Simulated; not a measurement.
**TiNi3: one candidate structure**

Where does TiNi3 go from the start given, A15 type (Pm-3n, No. 223)?

Program: an electronic-structure code. Level of theory: DFT PBE, scalar-relativistic, plane waves, PAW. These are calculated values, not measurements.

## (1) The starting structure

Symmetry: Pm-3n, No. 223, cubic system. Conventional cell: a = 4.565 Å, b = 4.565 Å, c = 4.565 Å, α = 90.00°, β = 90.00°, γ = 90.00°. Around Ti (site symmetry m-3) lie 12 Ni at 2.55 Å. Ni (site symmetry -4m2) is surrounded by 2 Ni at 2.28 Å and 4 Ti at 2.55 Å.

Structure file:

```cif
data_structure
_symmetry_space_group_name_H-M 'P 1'
_symmetry_Int_Tables_number 1
_cell_length_a 4.5654
_cell_length_b 4.5654
_cell_length_c 4.5654
_cell_angle_alpha 90.000
_cell_angle_beta 90.000
_cell_angle_gamma 90.000
_cell_volume 95.16
loop_
_atom_site_label
_atom_site_type_symbol
_atom_site_fract_x
_atom_site_fract_y
_atom_site_fract_z
_atom_site_occupancy
Ti1 Ti 0.00000 0.00000 0.00000 1
Ti2 Ti 0.50000 0.50000 0.50000 1
Ni1 Ni 0.00000 0.50000 0.25000 1
Ni2 Ni 0.00000 0.50000 0.75000 1
Ni3 Ni 0.25000 0.00000 0.50000 1
Ni4 Ni 0.75000 0.00000 0.50000 1
Ni5 Ni 0.50000 0.75000 0.00000 1
Ni6 Ni 0.50000 0.25000 0.00000 1
```

## (2) A first look at the start

input.yaml

```yaml
crystal:
  lattice:
    - [4.5654280191, 0.0, 0.0]
    - [0.0, 4.5654280191, 0.0]
    - [0.0, 0.0, 4.5654280191]
  atoms:
    - { symbol: Ti, position: [0.0, 0.0, 0.0] }
    - { symbol: Ti, position: [0.5, 0.5, 0.5] }
    - { symbol: Ni, position: [0.0, 0.5, 0.25], spin: 2.0 }
    - { symbol: Ni, position: [0.0, 0.5, 0.75], spin: 2.0 }
    - { symbol: Ni, position: [0.25, 0.0, 0.5], spin: 2.0 }
    - { symbol: Ni, position: [0.75, 0.0, 0.5], spin: 2.0 }
    - { symbol: Ni, position: [0.5, 0.75, 0.0], spin: 2.0 }
    - { symbol: Ni, position: [0.5, 0.25, 0.0], spin: 2.0 }
basis:
  ecutwfc: 420
kpoints:
  mp_grid: { grid: [4, 4, 4] }
hamiltonian:
  xc: pbe
scf:
  occupations: { method: gaussian, width: 0.1 }
  lower_state_search: "off"
output:
  forces: true
  stress: true
  eigenvalues: true
  populations: true
magnetization:
  spin_polarized: true
```

The run is started by

```bash
> dft run input.yaml --threads 1 --pin off --max-ram 2560MiB --backend cpu --events-out ev --progress --plain --runs-dir out
```

Standard output, shortened:

```text
Warning: RAYON_NUM_THREADS=1 ignored (pool sized by the plan → 1); use --threads N
[...]
Pseudopotentials: kind: paw
Pseudopotential: Ti, paw, valence charge 12, recommended cutoff 420 eV (normal), Ti.paw
Pseudopotential: Ni, paw, valence charge 18, recommended cutoff 420 eV (normal), Ni.paw
Functional definition: PBE
[...]
Crystal: 8 atoms, lattice volume = 95.158 Å³
Basis set: ecut = 420 eV, 1863 PW (Γ), exchange–correlation on 64×64×64 points (8 copies of the dense FFT grid, shifted against one another)
Bands: 87, of which v1, the nominal top of the filled ones, is band 66 counted from 1 (65 counted from 0)
Symmetry: 48 space group operations
Space group: Pm-3n (ITA 223), of the structure as read, at distance tolerance 4.6e-5 Å
Magnetic group: BNS 223.104 (UNI 1606), of the structure as read, at distance tolerance 4.6e-5 Å
k-points: 10 of 64
[...]
Starting moments: Σ|m| = 12 μB on 6 of 8 sites
[...]
SCF iter   1: F=—  HF=-40039.243671 eV  |F-HF|=—  |Δ(HF+E_count)|=         —  Δρ=2.04e-1 (↑1.19e-1 ↓2.04e-1)  dr2=1.66e1  dr2_m=2.11e1  M=3.111 μB ∫|m|=4.028 μB  β_m=0.30  ethr=3.10e-3  ⟨swp⟩=4.6  Hψ=5255  notcnv=0  defer=23
[...]
spin=Collinear: Kerker preconditioning applied to the charge; magnetization (m = ρ↑ − ρ↓) channel mixes plain (no charge-response kernel on spin).
[...]
spin-set hold released at iteration 3 (the charge has settled, or the pull on large starting moments outlasts its swing): the magnetisation degrees of freedom join the quasi-Newton model from the next iteration; the mixer history was flushed
[...]
WARN: the starting moments were not kept: the SCF closed with an absolute magnetisation of 6.0e-6 μB, where they sum to 12 μB in size (6 sites). That is at most 0.1 of that sum. Measured as dr2_m measures the in/out step, that magnetisation stands 3.6e-12 eV from none, at or under the [...]
SCF converged after 16 iterations
Magnetization: -0.0000 μB (66.0000 up, 66.0000 down)
Absolute magnetization: 0.0000 μB (∫|ρ↑−ρ↓|, with the PAW one-centre terms)
Spin contamination: 0.0000 ħ² per cell (⟨S²⟩ above its minimum at these occupations)
[...]
Free energy (F): -40040.210158 eV
[...]
E sigma→0 (E₀):  -40040.192293 eV
Entropy (-TS):   -0.035732 eV (-4.466 meV/atom)
Fermi energy:    17.308079 eV
[...]
--- Forces (eV/Å), atoms counted from 1 ---
  atom   1  Ti     0.00000000     0.00000000     0.00000000
  atom   2  Ti     0.00000000     0.00000000    -0.00000000
  atom   3  Ni     0.00000000     0.00000000     0.00000000
  atom   4  Ni     0.00000000     0.00000000     0.00000000
  atom   5  Ni     0.00000000     0.00000000     0.00000000
  atom   6  Ni     0.00000000    -0.00000000     0.00000000
  atom   7  Ni    -0.00000000     0.00000000     0.00000000
  atom   8  Ni     0.00000000     0.00000000     0.00000000
[...]
--- Stress (GPa, compression-positive) ---
        3.768495      -0.000000       0.000000
       -0.000000       3.768495       0.000000
        0.000000       0.000000       3.768495
  P = ⅓ Tr σ = 3.7685 GPa (37.685 kbar)
--- Band table (eV; the first three rows and the last of 20) ---
[...]
--- Löwdin populations: 8 sites ---
  site symbol       q [e]    m [muB]
     0     Ti     11.7859    -0.0000
     1     Ti     11.7859    -0.0000
     2     Ni     17.8250     0.0000
     3     Ni     17.8250     0.0000
     4     Ni     17.8250     0.0000
     5     Ni     17.8250     0.0000
     6     Ni     17.8250     0.0000
     7     Ni     17.8250     0.0000
  spilling = 0.011199 (of n_electrons = 132.000000)
```

It took 27 s on 1 thread of Intel Xeon Platinum 8259CL at 2.50GHz (Skylake/Cascade Lake), shared host; peak memory 0.52 GiB.

Site by site:

```tsv
atom	Löwdin electrons
Ti1	11.79
Ti2	11.79
Ni3	17.83
Ni4	17.83
Ni5	17.83
Ni6	17.83
Ni7	17.83
Ni8	17.83
```

The Löwdin counts miss 1.48 of the 132 electrons, which the atomic orbitals do not span, so they are no charges.

The probe gives pressure 3.8 GPa, largest force 0.00 eV/Å, gap on this mesh none (metal). By this gap the next run takes a mesh of 8×8×8.

[end of part 1 of 2]
